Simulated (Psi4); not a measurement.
# TPSS/def2-TZVP (core potential, sweep point 6) run of TeCl2 (SMILES Cl[Te]Cl)

What is the vertical electron affinity of TeCl2 at TPSS/def2-TZVP (core potential, sweep point 6)? The job is set up through a Python script.

Program for the calculation: Psi4 1.11.

4 further runs of the same task are left out: 4 set aside as unsound or not needed.

## 1. The system as given

TeCl2 has 3 atoms, charge 0, and is taken as a singlet. As SMILES, `Cl[Te]Cl`. Geometry: a GFN2-xTB relaxation, a rough one for these elements and not checked as a minimum.

Bond lengths: Te1–Cl2 2.328 Å, Te1–Cl3 2.328 Å. Angles: Cl2–Te1–Cl3 96.2°.

## 2. The energy at TPSS/def2-TZVP (core potential, sweep point 6)

File run.py:

```python
import psi4

psi4.set_memory('1600 MB')
psi4.set_num_threads(1)
psi4.core.set_output_file('psi4.out', False)

molecule = psi4.geometry("""
Te     0.00969430    -0.01375721    -1.95828539
Cl     3.27009547    -0.03407176     0.99573449
Cl    -3.27978976     0.04784787     0.96256980
units bohr
symmetry c1
""")

options = {'basis': 'def2-TZVP', 'puream': True, 'scf_type': 'pk', 'dft_radial_points': 99, 'dft_spherical_points': 590}
psi4.set_options(options)

E, wfn = psi4.energy("tpss", return_wfn=True)
print('E =', round(E, 9))
```

Run with:

```bash
$ python run.py
```

psi4.out, cut to the lines that bear on the results:

```text
[...]
    !!!  WARNING: ECP capability is in beta. Please check occupations closely.  !!!
[...]
  Running in c1 symmetry.
[...]
  Nuclear repulsion =  229.590786801263022
[...]
  Multiplicity = 1
[...]
  Nalpha       = 29
  Nbeta        = 29
[...]
    Number of basis functions: 124
[...]
   @RKS iter   1: -1187.68883061186420   -1.02136e+00   9.77436e-03 DIIS/ADIIS
[...]
   @RKS iter  10: -1188.43020807390349   -2.67353e-08   2.58070e-07 DIIS
[...]
    Orbital Energies [Eh]
    ---------------------
    Doubly Occupied:
       1A   -101.004959     2A   -101.004955     3A     -9.255065
       4A     -9.255060     5A     -7.033869     6A     -7.033864
       7A     -7.025575     8A     -7.025570     9A     -7.023843
      10A     -7.023837    11A     -6.142702    12A     -4.312710
      13A     -4.309936    14A     -4.292062    15A     -1.576875
      16A     -1.576019    17A     -1.561076    18A     -1.558783
      19A     -1.554814    20A     -0.794923    21A     -0.765611
      22A     -0.587035    23A     -0.392737    24A     -0.365275
      25A     -0.331681    26A     -0.310076    27A     -0.302599
      28A     -0.297437    29A     -0.205917
[...]
  @RKS Final Energy: -1188.43020807390349
   => Energetics <=
    Nuclear Repulsion Energy =            229.5907868012630217
    One-Electron Energy =               -2195.6730022475280748
    Two-Electron Energy =                 854.8862881002110043
    DFT Exchange-Correlation Energy =     -77.2342807278493098
    Empirical Dispersion Energy =           0.0000000000000000
    VV10 Nonlocal Energy =                  0.0000000000000000
    Total Energy =                      -1188.4302080739034864
[...]
 Multipole Moments:
 ------------------------------------------------------------------------------------
     Multipole            Electronic (a.u.)      Nuclear  (a.u.)        Total (a.u.)
 ------------------------------------------------------------------------------------
 L = 1.  Multiply by 2.5417464519 to convert [e a0] to [Debye]
 Dipole X            :         -0.2064669            0.2027823           -0.0036847
 Dipole Y            :        -40.9990636           40.2504091           -0.7486546
 Dipole Z            :          0.0000001           -0.0000000            0.0000001
 Magnitude           :                                                    0.7486636
[...]
```

On the terminal:

```text
E = -1188.430208074
```

It took 29 s on 1 thread of Intel Xeon at 2.70GHz, shared host; peak memory 0.79 GiB.

## 3. The doublet anion at the same level

File cl2te.py:

```python
import psi4

psi4.set_memory('1600 MB')
psi4.set_num_threads(1)
psi4.core.set_output_file('psi4.out', False)

mol = psi4.geometry("""
-1 2
Te     0.00969430    -0.01375721    -1.95828539
Cl     3.27009547    -0.03407176     0.99573449
Cl    -3.27978976     0.04784787     0.96256980
units bohr
symmetry c1
""")

options = {'basis': 'def2-TZVP', 'reference': 'uks', 'puream': True, 'scf_type': 'pk', 'dft_radial_points': 99, 'dft_spherical_points': 590, 'maxiter': 100}
psi4.set_options(options)

e = psi4.energy('tpss')
print(f'total energy {e:.8f} hartree = {e * 27.211386:.5f} eV')
```

Run with:

```bash
$ python cl2te.py
```

psi4.out, cut to the lines that bear on the results:

```text
[...]
    !!!  WARNING: ECP capability is in beta. Please check occupations closely.  !!!
[...]
  Running in c1 symmetry.
[...]
  Nuclear repulsion =  229.590786801263022
[...]
  Multiplicity = 2
[...]
  Nalpha       = 30
  Nbeta        = 29
[...]
    Number of basis functions: 124
[...]
   @UKS iter   1: -1187.53511566914585   -8.67648e-01   1.06896e-02 DIIS/ADIIS
[...]
   @UKS iter  10: -1188.45794846954050   -1.14670e-07   9.93167e-07 DIIS
[...]
   @S^2 Observed:                7.522790242E-01
[...]
    Orbital Energies [Eh]
    ---------------------
    Alpha Occupied:
       1A   -100.782657     2A   -100.782617     3A     -9.034664
       4A     -9.034626     5A     -6.812050     6A     -6.812011
       7A     -6.805603     8A     -6.805565     9A     -6.804478
      10A     -6.804439    11A     -5.895279    12A     -4.065156
      13A     -4.059343    14A     -4.048160    15A     -1.328034
      16A     -1.327326    17A     -1.317145    18A     -1.312772
      19A     -1.310894    20A     -0.582135    21A     -0.555699
      22A     -0.365569    23A     -0.180672    24A     -0.154780
      25A     -0.126811    26A     -0.102567    27A     -0.100331
      28A     -0.094165    29A      0.005619    30A      0.072305
    Alpha Virtual:
[...]
  @UKS Final Energy: -1188.45794846954050
   => Energetics <=
    Nuclear Repulsion Energy =            229.5907868012630217
    One-Electron Energy =               -2208.7584751583162870
    Two-Electron Energy =                 868.2314884992190400
    DFT Exchange-Correlation Energy =     -77.5217486117063146
    Empirical Dispersion Energy =           0.0000000000000000
    VV10 Nonlocal Energy =                  0.0000000000000000
    Total Energy =                      -1188.4579484695404972
[...]
 Multipole Moments:
 ------------------------------------------------------------------------------------
     Multipole            Electronic (a.u.)      Nuclear  (a.u.)        Total (a.u.)
 ------------------------------------------------------------------------------------
 L = 1.  Multiply by 2.5417464519 to convert [e a0] to [Debye]
 Dipole X            :         -0.2063687            0.2027823           -0.0035864
 Dipole Y            :        -40.9913604           40.2504091           -0.7409513
 Dipole Z            :          0.0000030           -0.0000000            0.0000030
 Magnitude           :                                                    0.7409600
[...]
```

Standard output:

```text
total energy -1188.45794847 hartree = -32339.58798 eV
```

Run time: 42 s. Hardware: 1 thread of Intel Xeon at 2.70GHz, shared host; peak memory 0.8 GiB.

## 4. Summary of results

Level: TPSS/def2-TZVP (core potential, sweep point 6).

```
                                         quantity           value
                      singlet TeCl2: total energy  -1188.43021 Eh
                     singlet TeCl2: dipole moment          1.90 D
                       singlet TeCl2: HOMO energy        -5.60 eV
                       singlet TeCl2: LUMO energy        -3.50 eV
                     singlet TeCl2: HOMO–LUMO gap         2.11 eV
                      doublet anion: total energy  -1188.45795 Eh
doublet anion: HOMO energy (highest over α and β)         1.97 eV
 doublet anion: LUMO energy (lowest over α and β)         2.33 eV
                              doublet anion: ⟨S²⟩           0.752
vertical electron affinity (to the doublet anion)        0.755 eV
```

At fixed nuclei the extra electron is bound by 0.75 eV (72.8 kJ/mol). The basis has no diffuse functions, so the error can be as large as this value. The HOMO (doublet anion) lies at positive energy, 1.97 eV, as semi-local functionals often give for anions; only total energies tell whether the electron is bound.
